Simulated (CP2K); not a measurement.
**GFN1-xTB run of C2F3Si (SMILES [C]#C[Si](F)(F)F)**

Aim: the vertical ionisation energy of C2F3Si at GFN1-xTB, from 2 runs. 

Program for the calculation: CP2K 2026.2.

7 further runs of the same task are left out: 6 that didn't finish, 1 set aside as unsound or not needed.

## Step 1: The system as given

C2F3Si has 6 atoms, charge 0, and is taken as a doublet. As SMILES, `[C]#C[Si](F)(F)F`. The coordinates come from a PBE0-D4/def2-TZVP relaxation.

Bond lengths: C1–C2 1.209 Å, C2–Si3 1.796 Å, Si3–F4 1.568 Å, Si3–F5 1.568 Å, Si3–F6 1.568 Å. Angles: C1–C2–Si3 180.0°, C2–Si3–F4 110.5°, C2–Si3–F5 110.4°, C2–Si3–F6 110.5°, F4–Si3–F5 108.5°, F4–Si3–F6 108.5°, F5–Si3–F6 108.5°.

## Step 2: The energy at GFN1-xTB

molecule.inp

```
&GLOBAL
    PROJECT molecule
    RUN_TYPE ENERGY
    PRINT_LEVEL MEDIUM
&END GLOBAL
&FORCE_EVAL
    METHOD QS
    &DFT
        MULTIPLICITY 2
        UKS T
        # Quickstep
        &QS
            METHOD XTB
            EPS_DEFAULT 1.0E-10
            &XTB
                GFN_TYPE 1
                CHECK_ATOMIC_CHARGES F
            &END XTB
        &END QS
        &POISSON
            PERIODIC NONE
            POISSON_SOLVER ANALYTIC
        &END POISSON
        # self-consistent field
        &SCF
            SCF_GUESS ATOMIC
            EPS_SCF 1.0E-07
            MAX_SCF 50
            &OT
                MINIMIZER DIIS
                PRECONDITIONER FULL_SINGLE_INVERSE
            &END OT
            &OUTER_SCF
                EPS_SCF 1.0E-07
                MAX_SCF 8
            &END OUTER_SCF
        &END SCF
        # extra output
        &PRINT
            &MOMENTS
                PERIODIC F
                REFERENCE COM
                MAX_MOMENT 1
            &END MOMENTS
            &MO_CUBES
                NLUMO 5
                NHOMO -1
                WRITE_CUBE F
            &END MO_CUBES
            &HIRSHFELD OFF
            &END HIRSHFELD
        &END PRINT
    &END DFT
    &SUBSYS
        &CELL
            ABC 10.5 11.8 10.3
            PERIODIC NONE
        &END CELL
        &COORD
            C     -0.330200    -2.361200     0.703200
            C     -0.165800    -1.214800     0.356500
            Si     0.078600     0.488400    -0.158600
            F     -1.011900     0.906200    -1.204900
            F      1.491100     0.664500    -0.816000
            F     -0.019800     1.452900     1.073600
        &END COORD
        &TOPOLOGY
            &CENTER_COORDINATES
            &END CENTER_COORDINATES
        &END TOPOLOGY
    &END SUBSYS
&END FORCE_EVAL
```

On the command line:

```console
$ OMP_NUM_THREADS=1 cp2k.psmp -i molecule.inp -o molecule.out
```

Output:

```text
CP2K| version string:                                       CP2K version 2026.2
[...]
 GLOBAL| Method name                                                        CP2K
[...]
 GLOBAL| Run type                                                         ENERGY
[...]
                             - Atoms:                                          6
[...]
                             - Spherical basis functions:                     29
[...]
 Number of electrons:                                                         17
[...]
     1 OT DIIS     0.80E-01    0.0     0.10180889       -21.3449197670 -2.13E+01
[...]
    21 OT DIIS     0.80E-01    0.0     0.00000007       -21.5466405199 -3.02E-12
  *** SCF run converged in    21 steps ***
[...]
 TB_DIPOLE| Moment [Debye]         -0.17664051      -1.23167866       0.37285605
 TB_DIPOLE| Derivative [a.u.]       0.00000000       0.00000000       0.00000000
[...]
 ENERGY| Total FORCE_EVAL ( QS ) energy [hartree]            -21.546640519881539
[...]
```

Wall time 0.6 s (1 thread of Arm Neoverse V2, shared host).

## Step 3: The singlet cation, same level

job.inp

```
&GLOBAL
 PROJECT_NAME job
 RUN_TYPE ENERGY
 PRINT_LEVEL MEDIUM
&END GLOBAL

&FORCE_EVAL
 METHOD Quickstep
 &DFT
  CHARGE 1
  MULTIPLICITY 1
  &QS
   METHOD XTB
   EPS_DEFAULT 1.0E-10
   &XTB
    GFN_TYPE 1
    CHECK_ATOMIC_CHARGES F
   &END XTB
  &END QS
  &POISSON
   PERIODIC NONE
   POISSON_SOLVER ANALYTIC
  &END POISSON
  &SCF
   SCF_GUESS ATOMIC
   EPS_SCF 1.0E-07
   MAX_SCF 50
   &OT ON
    MINIMIZER DIIS
    PRECONDITIONER FULL_SINGLE_INVERSE
   &END OT
   &OUTER_SCF
    EPS_SCF 1.0E-07
    MAX_SCF 8
   &END OUTER_SCF
  &END SCF
  &PRINT
   &MOMENTS
    PERIODIC F
    REFERENCE COM
    MAX_MOMENT 1
   &END MOMENTS
   &MO_CUBES
    NLUMO 5
    NHOMO -1
    WRITE_CUBE F
   &END MO_CUBES
   &HIRSHFELD OFF
   &END HIRSHFELD
  &END PRINT
 &END DFT
 &SUBSYS
  &CELL
   ABC [angstrom] 10.5 11.8 10.3
   PERIODIC NONE
  &END CELL
  &COORD
   C     -0.330200    -2.361200     0.703200
   C     -0.165800    -1.214800     0.356500
   Si     0.078600     0.488400    -0.158600
   F     -1.011900     0.906200    -1.204900
   F      1.491100     0.664500    -0.816000
   F     -0.019800     1.452900     1.073600
  &END COORD
  &TOPOLOGY
   &CENTER_COORDINATES
   &END CENTER_COORDINATES
  &END TOPOLOGY
 &END SUBSYS
&END FORCE_EVAL
```

On the command line:

```console
$ OMP_NUM_THREADS=1 cp2k.psmp -i job.inp > job.out 2>&1
```

Output:

```text
CP2K| version string:                                       CP2K version 2026.2
[...]
 GLOBAL| Method name                                                        CP2K
[...]
 GLOBAL| Run type                                                         ENERGY
[...]
                             - Atoms:                                          6
[...]
                             - Spherical basis functions:                     29
[...]
 Number of electrons:                                                         32
[...]
     1 OT DIIS     0.80E-01    0.0     0.16408965       -20.6447361512 -2.06E+01
[...]
    20 OT DIIS     0.80E-01    0.0     0.00000007       -20.9692270910 -6.54E-13
  *** SCF run converged in    20 steps ***
[...]
 TB_DIPOLE| Moment [Debye]         -0.81757776      -5.69885881       1.72387714
 TB_DIPOLE| Derivative [a.u.]       0.00000000       0.00000000       0.00000000
[...]
 ENERGY| Total FORCE_EVAL ( QS ) energy [hartree]            -20.969227090993328
[...]
```

Run time: 0.36 s. Hardware: 1 thread of Arm Neoverse V2, shared host.

## Step 4: Summary of results

Level: GFN1-xTB.

| quantity | value |
| --- | --- |
| doublet C2F3Si: total energy | -21.54664 Eh |
| doublet C2F3Si: dipole moment (from atomic charges alone) | 1.30 D |
| doublet C2F3Si: HOMO energy (highest over α and β) | -11.76 eV |
| doublet C2F3Si: dispersion energy | -4.72 kJ/mol |
| singlet cation: total energy | -20.96923 Eh |
| singlet cation: HOMO energy | -20.74 eV |
| singlet cation: dispersion energy | -4.72 kJ/mol |
| vertical ionisation energy (to the singlet cation) | 15.712 eV |

**Reading.** The vertical ionisation energy comes to 15.71 eV (362 kcal/mol). Only the singlet of the ionised species was computed; a triplet could lie lower. No empirical shift is applied, and without it xTB methods put this difference several eV too high. The dipole (doublet C2F3Si) comes from point charges on the atoms alone, without atomic dipoles, so it is partial.
